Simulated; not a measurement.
# TbBr3: the cost of one run

Computed with an electronic-structure code (DFT PBE, scalar-relativistic, plane waves, PAW; 4f electrons in the core of a trivalent norm-conserving potential, unless a step's input says otherwise).

**1. Starting point**

Symmetry: Pm-3m, No. 221, cubic system. Conventional cell: a = 5.028 Å, b = 5.028 Å, c = 5.028 Å, α = 90.00°, β = 90.00°, γ = 90.00°. Tb (site symmetry m-3m) is surrounded by 12 Br at 3.56 Å. Br (site symmetry 4/mmm) has 4 Tb at 3.56 Å and 8 Br at 3.56 Å as nearest neighbours.

As a file:

```
CELL_PARAMETERS angstrom
5.02771 0.00000 0.00000
0.00000 5.02771 0.00000
0.00000 0.00000 5.02771
ATOMIC_POSITIONS crystal
Tb 0.00000 0.00000 0.00000
Br 0.50000 0.50000 0.00000
Br 0.50000 0.00000 0.50000
Br 0.00000 0.50000 0.50000
```

The cell is invented: species swapped into a database cell of YPb3 (Pm-3m, No. 221), with Tb on the Y sites and Br on the Pb sites. Its size is a rough estimate.

**2. The guess as it stands, on a coarse mesh**

File input.yaml:

```yaml
crystal:
  lattice:
    - [5.02771129, 0.0, 0.0]
    - [0.0, 5.02771129, 0.0]
    - [0.0, 0.0, 5.02771129]
  atoms:
    - { symbol: Tb, position: [0.0, 0.0, 0.0] }
    - { symbol: Br, position: [0.5, 0.5, 0.0] }
    - { symbol: Br, position: [0.5, 0.0, 0.5] }
    - { symbol: Br, position: [0.0, 0.5, 0.5] }
basis:
  ecutwfc: 690
kpoints:
  mp_grid: { grid: [4, 4, 4] }
hamiltonian:
  xc: pbe
  pseudopotentials:
    kind: paw
    paw: { Tb: "pseudopotentials/pbe/nc/lanthanide_3plus/Tb.nc.paw" }
scf:
  occupations: { method: gaussian, width: 0.1 }
  lower_state_search: "off"
output:
  forces: true
  stress: true
  eigenvalues: true
```

Launch:

```sh
> dft run input.yaml --threads 1 --pin off --max-ram 2560MiB --backend cpu --events-out ev --progress --plain --runs-dir out
```

**Question.** How long does this run take on 1 thread of Arm Neoverse N1, shared host, and how much memory does it need?

About 7.3 s, with a peak of 0.37 GiB.
